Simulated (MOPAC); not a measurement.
# CH6F2Si2 (SMILES C[SiH2][SiH](F)F): PM6

What is the vertical ionisation energy of CH6F2Si2 at PM6? 

The calculation is run with MOPAC 23.2.5.

3 further runs of the same task are left out: 3 set aside as unsound or not needed.

### Step 1. Starting point

CH6F2Si2: 11 atoms, total charge 0, spin state singlet. As SMILES, `C[SiH2][SiH](F)F`. Geometry: optimised at PM6. This is one conformer, not always the lowest.

Bond lengths: C1–Si2 1.865 Å, Si2–Si3 2.088 Å, Si3–F4 1.581 Å, Si3–F5 1.586 Å, C1–H6 1.102 Å, C1–H7 1.102 Å, C1–H8 1.102 Å, Si2–H9 1.503 Å, Si2–H10 1.489 Å, Si3–H11 1.467 Å. Some angles: C1–Si2–Si3 113.7°, Si2–Si3–F4 114.4°, Si2–Si3–F5 108.8°, F4–Si3–F5 110.3°, C1–Si2–H9 109.8°, C1–Si2–H10 110.4°, Si3–Si2–H9 96.2°, Si3–Si2–H10 117.7°, Si2–C1–H6 111.2°, Si2–C1–H7 113.7°.

### Step 2. Vibrational wavenumbers at PM6

ch6f2si2.mop

```
PM6 THERMO(298,398,100) FORCE THREADS=1 AUX(PRECISION=6)
job CH6F2Si2

C     -1.216952 1     0.498154 1     1.049644 1
Si    -0.007030 1     0.700795 1    -0.354718 1
Si     1.085211 1    -1.028104 1    -0.775837 1
F      0.231786 1    -2.359153 1    -0.765570 1
F      1.806534 1    -0.847096 1    -2.177070 1
H     -1.592991 1     1.474920 1     1.395220 1
H     -0.788890 1    -0.000162 1     1.934180 1
H     -2.101543 1    -0.092326 1     0.759291 1
H      1.164779 1     1.525178 1     0.099301 1
H     -0.649854 1     1.409299 1    -1.496335 1
H      2.126233 1    -1.154760 1     0.249286 1
```

Command:

```
$ mopac ch6f2si2.mop
```

ch6f2si2.out:

```text
MOPAC v23.2.5
PM6 CALCULATION RESULTS
[...]
           Empirical Formula: C H6 Si2 F2  =    11 atoms
      MOLECULAR POINT GROUP   :   C1
[...]
 DIPOLE           X         Y         Z       TOTAL
 POINT-CHG.    -0.809    -1.930    -1.961     2.868
 HYBRID        -0.914     0.518     1.045     1.482
 SUM           -1.723    -1.413    -0.916     2.409
          GRADIENT NORM =   0.01577
[...]
          ZERO POINT ENERGY      38.528 KCAL/MOL
[...]
 FREQUENCY            36.55         C  1 -- Si 2         +28.7% (999.0%)      0.0%
[...]
 FREQUENCY            81.34         C  1 -- Si 2         +28.4% (619.6%)      0.2%
[...]
 FREQUENCY          2141.84         Si 3 -- H 11         +98.9% ( 99.7%)    100.0%
[...]
 FREQUENCY          2677.31         C  1 -- H  6         +66.3% ( 83.8%)     99.4%
[...]
 FREQUENCY          2677.74         C  1 -- H  7         +49.6% ( 72.5%)     97.5%
[...]
 FREQUENCY          2761.01         C  1 -- H  7         +34.2% ( 56.4%)     96.2%
[...]
   TEMP. (K)   PARTITION FUNCTION   H.O.F.    ENTHALPY  HEAT CAPACITY ENTROPY
                                   KCAL/MOL   CAL/MOLE    CAL/K/MOL  CAL/K/MOL
 298.00  VIB.     0.3830D+03                  3644.9074    22.9378    24.0513
         ROT.     0.2199D+06                   888.2803     2.9808    27.4253
         INT.     0.8423D+08                  4533.1877    25.9186    51.4766
         TRA.     0.1149D+28                  1480.4672     4.9680    40.0596
         TOT.                     -199.032    6013.6549    30.8866    91.5362
 298.00  VIB.     0.3830D+03                  3644.9074    22.9378    24.0513
         ROT.     0.2199D+06                   888.2803     2.9808    27.4253
[...]
           FORCE CONSTANT IN CARTESIAN COORDINATES (Millidynes/A)
    ATOM   CHEMICAL       X               Y               Z
   NUMBER   SYMBOL  FORCE CONSTANT  FORCE CONSTANT  FORCE CONSTANT
      1       C        5.713168        5.575910        5.625744
      2      Si        5.005959        3.877755        3.989957
      3      Si        5.098039        4.064016        4.558031
      4       F        0.817807        1.487761        1.421768
      5       F        3.137158        0.238102        0.388286
      6       H        0.941908        3.403541        0.654464
      7       H        1.065597        1.898401        2.060852
      8       H        1.005513        0.716463        3.302880
      9       H        0.528254        0.412895        2.083756
     10       H        0.558321        1.235147        1.266517
[...]
 * JOB ENDED NORMALLY *
[...]
```

It took 0.51 s on 1 thread of AMD EPYC 7R43 (Zen 3), shared host.

### Step 3. The doublet cation: the energy at PM6

run.mop

```
PM6 UHF 1SCF DOUBLET DISP CHARGE=1 AUX(PRECISION=6) T=10M THREADS=1
PM6 energy

C     -1.216952 +1     0.498154 +1     1.049644 +1
Si    -0.007030 +1     0.700795 +1    -0.354718 +1
Si     1.085211 +1    -1.028104 +1    -0.775837 +1
F      0.231786 +1    -2.359153 +1    -0.765570 +1
F      1.806534 +1    -0.847096 +1    -2.177070 +1
H     -1.592991 +1     1.474920 +1     1.395220 +1
H     -0.788890 +1    -0.000162 +1     1.934180 +1
H     -2.101543 +1    -0.092326 +1     0.759291 +1
H      1.164779 +1     1.525178 +1     0.099301 +1
H     -0.649854 +1     1.409299 +1    -1.496335 +1
H      2.126233 +1    -1.154760 +1     0.249286 +1
```

Command:

```
$ mopac run.mop
```

run.out (excerpt; [...] marks lines left out):

```text
MOPAC v23.2.5
PM6 CALCULATION RESULTS
[...]
           Empirical Formula: C H6 Si2 F2  =    11 atoms
      MOLECULAR POINT GROUP   :   C1
[...]
     SCF FIELD WAS ACHIEVED
[...]
                              SUM =          0.68463 KCAL/MOL = FINAL HEAT OF FORMATION
          TOTAL ENERGY            =      -1287.83074 EV
          ELECTRONIC ENERGY       =      -3293.79347 EV
          CORE-CORE REPULSION     =       2005.96273 EV
          COSMO AREA              =        136.67 SQUARE ANGSTROMS
          COSMO VOLUME            =        132.15 CUBIC ANGSTROMS
          IONIZATION POTENTIAL    =         14.228665 EV
          ALPHA SOMO LUMO (EV)    =        -14.229 -5.849
          BETA  SOMO LUMO (EV)    =        -15.646 -8.532
          NO. OF ALPHA ELECTRONS  =         16
          NO. OF BETA  ELECTRONS  =         15
          MOLECULAR WEIGHT        =        112.2262         POINT GROUP:  C1
[...]
                             CARTESIAN COORDINATES
   1    C       -1.216952000     0.498154000     1.049644000
[...]
              NET ATOMIC CHARGES AND DIPOLE CONTRIBUTIONS
  ATOM NO.   TYPE          CHARGE      No. of ELECS.   s-Pop       p-Pop       d-Pop
    1          C          -0.878549        4.8785     1.09701     3.78153
    2         Si           0.728099        3.2719     1.15669     1.58026     0.53496
    3         Si           0.988827        3.0112     1.05011     0.90124     1.05983
    4          F          -0.293634        7.2936     1.93139     5.36224
    5          F          -0.294846        7.2948     1.93172     5.36312
    6          H           0.246716        0.7533     0.75328
    7          H           0.224187        0.7758     0.77581
    8          H           0.228943        0.7711     0.77106
    9          H          -0.009703        1.0097     1.00970
   10          H           0.000303        0.9997     0.99970
   11          H           0.059657        0.9403     0.94034
 DIPOLE           X         Y         Z       TOTAL
 POINT-CHG.     0.637     3.847     2.529     4.648
 HYBRID        -1.251    -0.777     0.032     1.473
 SUM           -0.614     3.070     2.561     4.045
[...]
                    (S**2)  =    0.757501
[...]
 * JOB ENDED NORMALLY *
[...]
```

It took 0.06 s on 1 thread of AMD EPYC 7R43 (Zen 3), shared host.

### Step 4. Summary of results

At PM6:

| quantity | value |
| --- | --- |
| run 2, PM6: heat of formation | -199.0 kcal/mol |
| run 2, PM6: lowest harmonic wavenumber | 37 cm⁻¹ |
| run 2, PM6: highest harmonic wavenumber | 2761 cm⁻¹ |
| run 2, PM6: zero-point energy | 161.2 kJ/mol |
| doublet cation: total energy | -47.32691 Eh |
| doublet cation: HOMO energy (over α and β) | -14.23 eV |
| doublet cation: LUMO energy (over α and β) | -8.53 eV |
| doublet cation: heat of formation | 0.7 kcal/mol |
| doublet cation: ⟨S²⟩ | 0.758 |
| vertical ionisation energy (to the doublet cation) | 8.661 eV |

What this shows: Removing an electron at fixed nuclei costs 8.66 eV (200 kcal/mol). All 27 modes (run 2, PM6) are real, so the shape is a minimum at this level.
